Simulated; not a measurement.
# NaScSe2 (I-III-VI2 or I-V-VI2 ordering on rocksalt lattice): independent-particle optics, part 2 of 3

Aim: the dielectric function of NaScSe2 (I-III-VI2 or I-V-VI2 ordering on rocksalt lattice) in the independent-particle picture, and how it depends on the functional and on the gap. Plan: HSE06 for the gap; optics with PBE on 6×6×6; optics with r2SCAN on 6×6×6; optics with PBE and scissors to the HSE06 gap on 6×6×6; optics with PBE with spin-orbit coupling on 6×6×6.

Plane waves, PAW; no local fields, no excitons. Earlier steps stand in the parts before.

### Step 4. Optics, r2SCAN

The input, input.yaml:

```yaml
crystal:
  lattice:
    - [1.9633333142, 1.1335310174, 6.8793179346]
    - [-1.9633333142, 1.1335310174, 6.8793179346]
    - [0.0, -2.2670620349, 6.8793179346]
  atoms:
    - { symbol: Na, position: [1.0, 0.0, 0.0] }
    - { symbol: Sc, position: [0.5, 0.5, 0.5] }
    - { symbol: Se, position: [0.2398782091, 0.2398782091, 0.2398782091] }
    - { symbol: Se, position: [0.7601217909, 0.7601217909, 0.7601217909] }
kpoints:
  mp_grid: { grid: [6, 6, 6] }
hamiltonian:
  xc: r2scan
scf:
  occupations: { method: fixed }
output:
  optics:
    e_range: [0, 13]
    de: 0.05
    sigma: 0.1
    bands: { spectra_wanted_up_to: 13 }
```

Started as:

```
dft run input.yaml --threads 4 --pin off --max-ram 3686MiB --backend cpu --events-out ev --progress --plain --runs-dir out
```

Standard output:

```text
Warning: RAYON_NUM_THREADS=4 ignored (pool sized by the plan → 4); use --threads N
basis.fft_grid_basis auto: the FFT boxes are laid along the combinations [[1, 0, -1], [0, 1, -1], [0, 0, 1]] of the cell's own vectors, 3.927, 3.927 and 7.243 Å long. The dense box has 30×30×54 points. Along the cell's own vectors, as sized, it would have 54×54×54, 3.24 times as many. Of the 12 symmetry operations that the crystal satisfies within crystal.symmetry.tolerance (time reversal apart; of a slab, those that keep its plane) the dense box along the cell's own vectors carries 12, and the one as laid loses 8 of those. basis.fft_grid_basis: typed keeps the cell's own vectors: state it where this run's energies or levels are differenced outside the engine with another run's, or held beside a run that keeps those vectors.
Engine: dft, aarch64-unknown-linux-gnu
Pseudopotentials: kind: paw
Pseudopotential: Na, paw, valence charge 9, recommended cutoff 500 eV (meta_gga), Na.paw
Pseudopotential: Sc, paw, valence charge 11, recommended cutoff 500 eV (meta_gga), Sc.paw
Pseudopotential: Se, paw, valence charge 16, recommended cutoff 500 eV (meta_gga), Se.paw
Functional definition: r2SCAN
  parameter k0 = 0.174
  parameter k1 = 0.065
  parameter a1 = 4.9479
  exchange = r2scan_x(k0 = k0, k1 = k1, a1 = a1)
  correlation = r2scan_c
Crystal: 4 atoms, lattice volume = 91.859 Å³
Basis set: ecut = 500 eV, 2329 PW (Γ), FFT grids on a1−a3, a2−a3, a3, exchange–correlation on 120×120×216 points (64 copies of the dense FFT grid, shifted against one another)
Bands: 32, of which v1, the nominal top of the filled ones, is band 26 counted from 1 (25 counted from 0)
Symmetry: 12 space group operations
Space group: R-3m (ITA 166), of the structure as read, at distance tolerance 4.5e-5 Å
k-points: 32 of 216
Non-local potential: Na, projectors of the file, l = 0: 3, l = 1: 2, l = 2: 1
Non-local potential: Sc, projectors of the file, l = 0: 3, l = 1: 2, l = 2: 3, l = 3: 1
Non-local potential: Se, projectors of the file, l = 0: 2, l = 1: 2, l = 2: 3, l = 3: 1
PAW form: soft (Blöchl's): semilocal exchange-correlation on the pseudo side does not see the compensation charge
PAW frozen core: Na, regenerated for the run's functional (the file was generated under x = pbe(κ = 0.804, μ = 0.2195149727645171), c = pbe(β = 0.06672455060314922))
PAW frozen core: Sc, regenerated for the run's functional (the file was generated under x = pbe(κ = 0.804, μ = 0.2195149727645171), c = pbe(β = 0.06672455060314922))
PAW frozen core: Se, regenerated for the run's functional (the file was generated under x = pbe(κ = 0.804, μ = 0.2195149727645171), c = pbe(β = 0.06672455060314922))
PAW one-centre angular grid: Na, 302 points (default); XC on 339 of its mesh's 2595 points in the sphere
PAW one-centre angular grid: Sc, 590 points (default); XC on 160 Gauss nodes
PAW one-centre angular grid: Se, 590 points (default); XC on 160 Gauss nodes
Initial density: superposition of atomic densities (neutral atoms: chi_scale 0, normalization atom), corrected by the library's trained network
Initial wavefunctions: pseudopotential atomic-orbital guess
Functional: x = r2scan, c = r2scan; τ floored in thin density (d = 2e-4 eV/Å³)
SCF iter   1: F=—  HF=-14592.838059 eV  |F-HF|=—  |Δ(HF+E_count)|=         —  Δρ=1.08e-2  dr2=1.96e-1  dr2_τ=1.88e-2  ethr=1.77e-3  ⟨swp⟩=4.0  Hψ=3183  notcnv=0  defer=55
preconditioner: auto → Resta (q_TF=auto, 2.481 Å⁻¹)  ε∞=4.1  [insulator: Δε(μ)=1.910 eV  Ē_g=8.735 eV  n_scr=28 (ndim 8)  ℏωp=15.5 eV  f_vac=0.046  ε∞_Penn≈4.1]
SCF iter   2: F=—  HF=-14592.844999 eV  |F-HF|=—  |Δ(HF+E_count)|=   6.94e-3  Δρ=2.47e-3  dr2=4.09e-3  dr2_τ=2.43e-3  ethr=3.77e-4  ⟨swp⟩=3.2  Hψ=2162  notcnv=0  defer=95
SCF iter   3: F=—  HF=-14592.846251 eV  |F-HF|=—  |Δ(HF+E_count)|=   1.25e-3  Δρ=1.31e-3  dr2=1.15e-3  dr2_τ=1.17e-4  ethr=7.87e-6  ⟨swp⟩=2.0  Hψ=1886  notcnv=0  defer=128
SCF iter   4: F=—  HF=-14592.846732 eV  |F-HF|=—  |Δ(HF+E_count)|=   4.81e-4  Δρ=3.22e-4  dr2=5.75e-5  dr2_τ=6.93e-6  ethr=2.21e-6  ⟨swp⟩=2.0  Hψ=1310  notcnv=0  defer=128
SCF iter   5: F=—  HF=-14592.846749 eV  |F-HF|=—  |Δ(HF+E_count)|=   1.66e-5  Δρ=9.12e-5  dr2=5.91e-6  dr2_τ=3.07e-7  ethr=1.11e-7  ⟨swp⟩=2.0  Hψ=1758  notcnv=0  defer=39
SCF iter   6: F=—  HF=-14592.846751 eV  |F-HF|=—  |Δ(HF+E_count)|=   2.65e-6  Δρ=1.57e-5  dr2=2.39e-7  dr2_τ=1.23e-8  ethr=1.14e-8  ⟨swp⟩=2.0  Hψ=1246  notcnv=0  defer=34
SCF iter   7: F=—  HF=-14592.846753 eV  |F-HF|=—  |Δ(HF+E_count)|=   1.95e-6  Δρ=4.79e-6  dr2=1.69e-8  dr2_τ=7.34e-10  ethr=4.60e-10  ⟨swp⟩=2.0  Hψ=1839  notcnv=0  defer=34
SCF iter   8: F=—  HF=-14592.846753 eV  |F-HF|=—  |Δ(HF+E_count)|=   9.00e-9  Δρ=1.03e-6  dr2=1.32e-9  dr2_τ=1.16e-10  ethr=3.24e-11  ⟨swp⟩=2.0  Hψ=1822  notcnv=0  defer=34
SCF iter   9: F=—  HF=-14592.846753 eV  |F-HF|=—  |Δ(HF+E_count)|=  3.71e-10  Δρ=3.09e-7  dr2=1.13e-10  dr2_τ=7.32e-12  ethr=2.54e-12  ⟨swp⟩=2.0  Hψ=1790  notcnv=0  defer=34
SCF iter  10: F=-14592.846753 eV  HF=-14592.846753 eV  |F-HF|=3.64e-12  |Δ(HF+E_count)|=  3.64e-12  Δρ=5.01e-8  dr2=2.68e-12  dr2_τ=1.00e-13  ethr=1.00e-12  ⟨swp⟩=8.2  Hψ=3636  notcnv=0
SCF 1 converged in 10 iterations: F = -14592.846753 eV  dr2 = 2.68e-12
NSCF: frozen V_eff on 32 k-points
Optics k sum: 0 of 32 k-points
[...]
NSCF: frozen V_eff on 1 k-points
NSCF: frozen V_eff on 1 k-points
NSCF: frozen V_eff on 1 k-points
output.optics: what the bands over the 54 summed would add to eps1, eps2 and the energy-loss function is held between a lower and an upper bound (6 Lanczos steps). eps1, eps2 and their loss function (loss_summed_bands) are given on every row as the summed bands alone make them. Along an axis, on a row where the two bounds hold the loss function to about 1 % of the greater of itself and 0.5 % of |1/eps|, its cell (loss_completed) is given, with the completed eps1 and eps2 that it is formed of (a cell that is left empty reads nan in the table and null in the record). The two bounds hold it so along every axis on all 261 rows up to 13.000 eV. The run works to bound the rows up to 13.000 eV and no higher ones: a peak of the loss function over that energy may be left empty with no warning. To have the run work for it, set output.optics.bands.spectra_wanted_up_to to a higher energy. perfect_screening_sum, loss_f_sum_n_eff and, beside carriers, perfect_screening_limit are those of loss_summed_bands: over the bounded function the two sums would run over rows that are not all bounded, and lack what the bands left out lay past the top of the energy grid. Bounded is said of the bands left out alone, which are those that the basis at basis.ecutwfc holds: it says nothing of that cutoff, of the k-point mesh, of what the sum inside its cells errs by (eps2_relative_error), of the factors of all_electron_strengths, nor of how far the SCF is converged. The bands left out are taken at the k-points, and what their mean over the points' cells stands off that by is in neither bound: the run's estimate of it, which the test of a row counts in, is 0.02 % of |eps| at the most among the values given; where the mean stood off by over 0.5 % the points' spread read 0.1 to 3 times that
SCF converged after 10 iterations
Free energy (F): -14592.846753 eV
Harris-Foulkes:  -14592.846753 eV  (|F-HF|=3.64e-12)
Internal energy: -14592.846753 eV  (E = F + TS)
E sigma→0 (E₀):  -14592.846753 eV
Fermi energy:    6.949614 eV
--- Per-component energies (eV) ---
  E_band       = -1182.713476
  E_kinetic    = 622.809976
  E_local      = -7060.635492  (includes V_loc(G=0)·N_el)
  E_nonlocal   = -997.657392
  E_hartree    = 3199.083838
  E_xc         = -337.501174
  E_vxc        = -413.322252  (∫ρ·V_xc dr)
  E_paw        = -5079.545751  (= ΣΔE_a)
  E_vpaw       = 243.339355  (= ΣTr[D̂ρ^β])
  E_aug_tail   = -0.000415  (compensation charges beyond the density's cutoff)
  E_vtau       = 24.585056  (kinetic-family band-sum trace: ∫τ·v_τ [+ j·A + Jᵃ·Aᵃ] dr)
  E_ewald      = -4935.606045
  E_core_change = -3.794300  (= ΣΔE_core)
  E_smearing   = -0.000000  (= −TS)
  E_closure    = -0.000000  (closes the sum)
  Σ components = -14592.846753   (vs F -14592.846753, Δ=0.00e0)
--- Band table (eV; the first three rows and the last of 32) ---
  k-point 0: bands = ["-46.5382", "-44.6464", "-40.0969", "-40.0969", "-40.0968", "-40.0968", "-40.0902", "-40.0902", "-40.0899", "-40.0898", "-40.0898", "-40.0898", "-22.2672", "-22.2251", "-22.2251", "-16.9524", "-16.9523", "-16.9523", "-6.0703", "-5.1672", "2.8942", "5.1911", "5.1911", "6.5467", "6.9496", "6.9496", "9.2534", "9.2534", "9.5207", "11.2212", "11.2212", "11.2392"]
  k-point 1: bands = ["-46.5381", "-44.6456", "-40.0969", "-40.0969", "-40.0967", "-40.0967", "-40.0902", "-40.0901", "-40.0899", "-40.0898", "-40.0897", "-40.0897", "-22.2636", "-22.2406", "-22.2285", "-16.9570", "-16.9533", "-16.9512", "-5.8775", "-5.1312", "3.2004", "4.6110", "5.2160", "5.6281", "6.5072", "6.5721", "9.2192", "9.6739", "9.7573", "10.6641", "11.0782", "12.3918"]
  k-point 2: bands = ["-46.5378", "-44.6439", "-40.0969", "-40.0969", "-40.0966", "-40.0963", "-40.0902", "-40.0899", "-40.0899", "-40.0897", "-40.0896", "-40.0895", "-22.2717", "-22.2559", "-22.2351", "-16.9664", "-16.9554", "-16.9487", "-5.4409", "-5.0636", "3.6133", "4.0153", "4.1972", "5.2312", "5.8540", "5.9384", "8.9808", "10.0375", "10.2188", "10.8384", "11.1224", "13.2405"]
  k-point 31: bands = ["-46.5382", "-44.6464", "-40.0969", "-40.0969", "-40.0968", "-40.0968", "-40.0901", "-40.0901", "-40.0899", "-40.0898", "-40.0898", "-40.0898", "-22.2672", "-22.2251", "-22.2251", "-16.9526", "-16.9523", "-16.9523", "-5.9469", "-5.3363", "3.7603", "4.9991", "5.2354", "5.2354", "6.8457", "6.8457", "9.2617", "9.2617", "9.6843", "11.3271", "11.3271", "12.6363"]
```

Wall time 52 s (4 threads of Arm Neoverse V2, shared host); peak memory 1.3 GiB.

From the head of optics.tsv:

```
# eps_inf(xx yy zz) = 7.224350 7.224350 6.005168
# eps_inf_bands = all
# eps_inf_summed_bands(xx yy zz) = 7.176592 7.176592 5.957362
# eps_inf_completed(xx yy zz) = 7.224350 7.224350 6.005168
# eps2_relative_error = 0.0014
# eps_inf_relative_error = 0.0040
# f_sum_n_eff(xx yy zz) = 22.212116 22.212116 22.220864 of n_electrons = 52.000000
# n_bands = 54
# n_bands_set_by = photon_energy
# valid_up_to_ev = 19.796906
# least_direct_gap_ev = 2.303798e0 at k(fractional) = 0.000000 0.000000 0.000000, k_point = 0, channel = 0, bands = 25 26 (counted from 0)
```

The dielectric function from optics.tsv (yy equals xx), one row in 14 (narrow peaks fall between the rows):

```csv
E (eV),ε₂ xx,ε₂ zz,ε₁ xx,ε₁ zz
2.05,0.00,0.00,10.09,7.14
2.75,7.39,1.01,12.98,10.22
3.45,4.59,4.06,3.16,6.88
4.15,7.19,4.29,9.25,8.84
4.85,9.42,8.56,1.34,2.61
5.55,7.64,6.90,0.08,2.15
6.25,3.62,4.91,-0.35,0.25
6.95,2.46,5.00,1.64,2.63
7.65,4.72,7.12,1.69,1.16
8.35,3.94,4.14,0.89,-2.35
9.05,4.64,2.85,0.65,-0.43
9.75,3.66,2.97,-0.80,-0.19
10.45,3.28,3.11,-0.59,0.17
11.15,2.59,2.67,-1.02,-0.85
11.85,2.08,2.53,-1.19,-1.05
12.55,1.50,2.00,-1.05,-1.29
```

Tallest peaks of ε₂ (mean of the periodic axes): 10.8 at 3.05 eV, 10.3 at 4.60 eV, 7.6 at 5.50 eV.

### Step 5. Optics, PBE + 1.11 eV scissors

The scissors of 1.113 eV comes from the difference of HSE06 and PBE direct gaps in separate runs.

Changes to input.yaml since step 4:

```diff
@@ -13,3 +13,3 @@
 hamiltonian:
-  xc: r2scan
+  xc: pbe
 scf:
@@ -22 +22,6 @@
     bands: { spectra_wanted_up_to: 13 }
+    scissors: 1.113
+  write_density: true
+  write_potential: true
+  elf: true
+  volumetric_format: npy
```

Started as:

```
dft run input.yaml --threads 4 --pin off --max-ram 3686MiB --backend cpu --events-out ev --progress --plain --runs-dir out
```

Standard output:

```text
Warning: RAYON_NUM_THREADS=4 ignored (pool sized by the plan → 4); use --threads N
basis.fft_grid_basis auto: the FFT boxes are laid along the combinations [[1, -1, 0], [0, 1, 0], [0, -1, 1]] of the cell's own vectors, 3.927, 7.243 and 3.927 Å long. The dense box has 27×50×27 points. Along the cell's own vectors, as sized, it would have 50×50×50, 3.43 times as many. Of the 12 symmetry operations that the crystal satisfies within crystal.symmetry.tolerance (time reversal apart; of a slab, those that keep its plane) the dense box along the cell's own vectors carries 12, and the one as laid loses 8 of those. basis.fft_grid_basis: typed keeps the cell's own vectors: state it where this run's energies or levels are differenced outside the engine with another run's, or held beside a run that keeps those vectors. Those combinations have planes normal to reciprocal vector 3, as the cell's own vectors have. Each planar average written beside output.write_density, output.write_potential has a row for each plane of the box: 27. The volumetric files lie along those combinations, not along the cell's own vectors: a cube or XSF file states them, and fields.json those of NumPy files.
[... 10 set-up lines as earlier in the session ...]
Crystal: 4 atoms, lattice volume = 91.859 Å³
Basis set: ecut = 420 eV, 1793 PW (Γ), FFT grids on a1−a2, a2, −a2+a3
Bands: 32, of which v1, the nominal top of the filled ones, is band 26 counted from 1 (25 counted from 0)
[... 2 set-up lines as earlier in the session ...]
k-points: 32 of 216
[... 10 set-up lines as earlier in the session ...]
SCF iter   1: F=—  HF=-14566.737480 eV  |F-HF|=—  |Δ(HF+E_count)|=         —  Δρ=5.94e-4  dr2=2.50e-4  ethr=1.77e-3  ⟨swp⟩=4.0  Hψ=3518  notcnv=0  defer=65
preconditioner: auto → Resta (q_TF=auto, 2.481 Å⁻¹)  ε∞=4.9  [insulator: Δε(μ)=1.271 eV  Ē_g=7.875 eV  n_scr=28 (ndim 8)  ℏωp=15.5 eV  f_vac=0.048  ε∞_Penn≈4.9]
SCF iter   2: F=—  HF=-14566.737233 eV  |F-HF|=—  |Δ(HF+E_count)|=   2.47e-4  Δρ=3.25e-4  dr2=7.51e-5  ethr=4.80e-7  ⟨swp⟩=2.0  Hψ=2172  notcnv=0  defer=122
SCF iter   3: F=—  HF=-14566.737326 eV  |F-HF|=—  |Δ(HF+E_count)|=   9.36e-5  Δρ=1.26e-4  dr2=1.08e-5  ethr=1.44e-7  ⟨swp⟩=2.0  Hψ=1757  notcnv=0  defer=60
SCF iter   4: F=—  HF=-14566.737333 eV  |F-HF|=—  |Δ(HF+E_count)|=   7.24e-6  Δρ=4.90e-5  dr2=2.00e-6  ethr=2.08e-8  ⟨swp⟩=2.0  Hψ=1757  notcnv=0  defer=35
SCF iter   5: F=—  HF=-14566.737332 eV  |F-HF|=—  |Δ(HF+E_count)|=   9.91e-7  Δρ=1.88e-5  dr2=4.21e-7  ethr=3.84e-9  ⟨swp⟩=2.0  Hψ=1757  notcnv=0  defer=35
SCF iter   6: F=—  HF=-14566.737332 eV  |F-HF|=—  |Δ(HF+E_count)|=   1.28e-7  Δρ=6.10e-6  dr2=4.66e-8  ethr=8.10e-10  ⟨swp⟩=2.0  Hψ=1437  notcnv=0  defer=35
SCF iter   7: F=—  HF=-14566.737332 eV  |F-HF|=—  |Δ(HF+E_count)|=   9.56e-9  Δρ=1.41e-6  dr2=2.66e-9  ethr=8.96e-11  ⟨swp⟩=2.0  Hψ=1757  notcnv=0  defer=35
SCF iter   8: F=—  HF=-14566.737332 eV  |F-HF|=—  |Δ(HF+E_count)|=   2.00e-9  Δρ=4.42e-7  dr2=1.91e-10  ethr=5.12e-12  ⟨swp⟩=2.0  Hψ=1821  notcnv=0  defer=35
SCF iter   9: F=—  HF=-14566.737332 eV  |F-HF|=—  |Δ(HF+E_count)|=  6.55e-11  Δρ=1.87e-7  dr2=2.29e-11  ethr=1.00e-12  ⟨swp⟩=2.0  Hψ=1749  notcnv=0  defer=35
SCF iter  10: F=-14566.737332 eV  HF=-14566.737332 eV  |F-HF|=0.00e0  |Δ(HF+E_count)|=  7.28e-12  Δρ=2.94e-8  dr2=9.46e-13  ethr=1.00e-12  ⟨swp⟩=8.0  Hψ=3353  notcnv=0
SCF 1 converged in 10 iterations: F = -14566.737332 eV  dr2 = 9.46e-13
NSCF: frozen V_eff on 32 k-points
Optics k sum: 0 of 32 k-points
[...]
NSCF: frozen V_eff on 1 k-points
NSCF: frozen V_eff on 1 k-points
NSCF: frozen V_eff on 1 k-points
output.optics: what the bands over the 51 summed would add to eps1, eps2 and the energy-loss function is held between a lower and an upper bound (7 Lanczos steps). eps1, eps2 and their loss function (loss_summed_bands) are given on every row as the summed bands alone make them. Along an axis, on a row where the two bounds hold the loss function to about 1 % of the greater of itself and 0.5 % of |1/eps|, its cell (loss_completed) is given, with the completed eps1 and eps2 that it is formed of (a cell that is left empty reads nan in the table and null in the record). The two bounds hold it so along every axis on all 261 rows up to 13.000 eV. The run works to bound the rows up to 13.000 eV and no higher ones: a peak of the loss function over that energy may be left empty with no warning. To have the run work for it, set output.optics.bands.spectra_wanted_up_to to a higher energy. perfect_screening_sum, loss_f_sum_n_eff and, beside carriers, perfect_screening_limit are those of loss_summed_bands: over the bounded function the two sums would run over rows that are not all bounded, and lack what the bands left out lay past the top of the energy grid. Bounded is said of the bands left out alone, which are those that the basis at basis.ecutwfc holds: it says nothing of that cutoff, of the k-point mesh, of what the sum inside its cells errs by (eps2_relative_error), of the factors of all_electron_strengths, nor of how far the SCF is converged. The bands left out are taken at the k-points, and what their mean over the points' cells stands off that by is in neither bound: the run's estimate of it, which the test of a row counts in, is 0.02 % of |eps| at the most among the values given; where the mean stood off by over 0.5 % the points' spread read 0.1 to 3 times that
SCF converged after 10 iterations
Free energy (F): -14566.737332 eV
Harris-Foulkes:  -14566.737332 eV  (|F-HF|=0.00e0)
Internal energy: -14566.737332 eV  (E = F + TS)
E sigma→0 (E₀):  -14566.737332 eV
Fermi energy:    7.222130 eV
--- Per-component energies (eV) ---
  E_band       = -1134.133875
  E_kinetic    = 622.232158
  E_local      = -7058.508990  (includes V_loc(G=0)·N_el)
  E_nonlocal   = -997.755493
  E_hartree    = 3197.030789
  E_xc         = -355.028132
  E_vxc        = -379.967468  (∫ρ·V_xc dr)
  E_paw        = -5039.100388  (= ΣΔE_a)
  E_vpaw       = 285.805560  (= ΣTr[D̂ρ^β])
  E_aug_tail   = -0.001231  (compensation charges beyond the density's cutoff)
  E_ewald      = -4935.606045
  E_smearing   = -0.000000  (= −TS)
  E_closure    = -0.000000  (closes the sum)
  Σ components = -14566.737332   (vs F -14566.737332, Δ=0.00e0)
--- Band table (eV; the first three rows and the last of 32) ---
  k-point 0: bands = ["-44.0464", "-42.3300", "-39.1504", "-39.1504", "-39.1503", "-39.1503", "-39.1446", "-39.1446", "-39.1444", "-39.1443", "-39.1443", "-39.1443", "-20.9453", "-20.9028", "-20.9028", "-15.9647", "-15.9639", "-15.9639", "-5.3663", "-4.5032", "3.1953", "5.4910", "5.4910", "6.8175", "7.2221", "7.2221", "9.1527", "9.1527", "9.3860", "10.6873", "11.1639", "11.1639"]
  k-point 1: bands = ["-44.0462", "-42.3292", "-39.1504", "-39.1504", "-39.1503", "-39.1502", "-39.1446", "-39.1445", "-39.1444", "-39.1443", "-39.1442", "-39.1442", "-20.9419", "-20.9181", "-20.9062", "-15.9689", "-15.9650", "-15.9635", "-5.1814", "-4.4690", "3.4983", "4.9172", "5.5210", "5.8656", "6.7718", "6.8449", "9.1083", "9.5720", "9.6134", "10.5337", "11.0249", "11.9326"]
  k-point 2: bands = ["-44.0459", "-42.3276", "-39.1504", "-39.1504", "-39.1502", "-39.1497", "-39.1446", "-39.1444", "-39.1443", "-39.1442", "-39.1441", "-39.1441", "-20.9488", "-20.9346", "-20.9128", "-15.9787", "-15.9673", "-15.9611", "-4.7632", "-4.4042", "3.9075", "4.3285", "4.4791", "5.5387", "6.1257", "6.2259", "8.8705", "9.9184", "10.0790", "10.6912", "11.0628", "12.8789"]
  k-point 31: bands = ["-44.0464", "-42.3300", "-39.1504", "-39.1504", "-39.1503", "-39.1503", "-39.1446", "-39.1446", "-39.1444", "-39.1443", "-39.1443", "-39.1443", "-20.9453", "-20.9029", "-20.9029", "-15.9649", "-15.9639", "-15.9639", "-5.2450", "-4.6688", "4.0489", "5.2184", "5.5326", "5.5326", "7.1202", "7.1202", "9.1618", "9.1618", "9.5294", "11.2652", "11.2652", "12.2118"]
```

Run time: 33 s. Hardware: 4 threads of Arm Neoverse V2, shared host; peak memory 1.1 GiB.

From the head of optics.tsv:

```
# eps_inf(xx yy zz) = 6.950992 6.950992 5.813048
# eps_inf_bands = all
# eps_inf_summed_bands(xx yy zz) = 6.894997 6.894997 5.757121
# eps_inf_completed(xx yy zz) = 6.950992 6.950992 5.813048
# eps2_relative_error = 0.0015
# eps_inf_relative_error = 0.0039
# f_sum_n_eff(xx yy zz) = 20.806913 20.806913 20.785912 of n_electrons = 52.000000
# n_bands = 51
# n_bands_set_by = photon_energy
# valid_up_to_ev = 16.750472
# least_direct_gap_ev = 1.930539e0 at k(fractional) = 0.000000 0.000000 0.000000, k_point = 0, channel = 0, bands = 25 26 (counted from 0)
```

The dielectric function from optics.tsv (yy equals xx), one row in 5 (narrow peaks fall between the rows):

```csv
E (eV),ε₂ xx,ε₂ zz,ε₁ xx,ε₁ zz
2.80,0.00,0.00,11.05,7.53
3.05,1.33,0.02,14.71,8.24
3.30,6.49,0.14,14.77,9.57
3.55,11.50,2.35,14.51,11.97
3.80,15.70,6.48,3.54,9.32
4.05,6.75,5.15,1.28,7.04
4.30,4.35,4.51,3.89,7.10
4.55,3.97,4.28,6.44,7.51
4.80,7.18,4.71,9.33,8.64
5.05,10.14,7.04,6.36,9.93
5.30,11.11,11.52,4.17,7.56
5.55,10.40,9.80,1.54,2.23
5.80,7.75,7.37,0.30,2.32
6.05,7.67,6.61,1.30,3.09
6.30,7.92,7.32,-0.90,1.92
6.55,6.54,6.23,-1.27,2.64
6.80,4.96,8.06,-1.48,0.82
7.05,4.55,5.07,-0.80,0.91
7.30,2.91,5.34,-0.77,1.90
7.55,2.80,5.83,0.92,1.81
7.80,3.57,6.12,1.71,2.02
8.05,4.37,7.03,2.09,2.03
8.30,5.75,8.96,1.07,0.17
8.55,5.06,7.52,-0.40,-3.55
8.80,4.17,4.35,0.14,-3.30
9.05,4.28,3.33,-0.29,-2.35
9.30,3.84,2.62,0.22,-1.46
9.55,4.82,3.02,0.31,-0.61
9.80,4.95,2.95,-0.88,-0.57
10.05,3.98,3.09,-1.41,-0.66
10.30,3.65,3.15,-1.33,-0.91
10.55,3.10,2.50,-1.42,-0.76
10.80,3.09,2.82,-0.85,0.01
11.05,3.07,3.21,-1.32,-0.42
11.30,2.79,3.18,-1.27,-0.85
11.55,2.59,2.66,-1.30,-1.20
11.80,2.54,2.45,-1.30,-0.84
12.05,2.31,2.66,-1.47,-0.91
12.30,2.07,2.51,-1.45,-1.21
12.55,1.88,2.41,-1.53,-1.40
12.80,1.54,2.09,-1.40,-1.49
```

Tallest peaks of ε₂ (mean of the periodic axes): 13.2 at 3.75 eV, 11.4 at 5.35 eV, 8.3 at 6.20 eV.

[end of part 2 of 3]
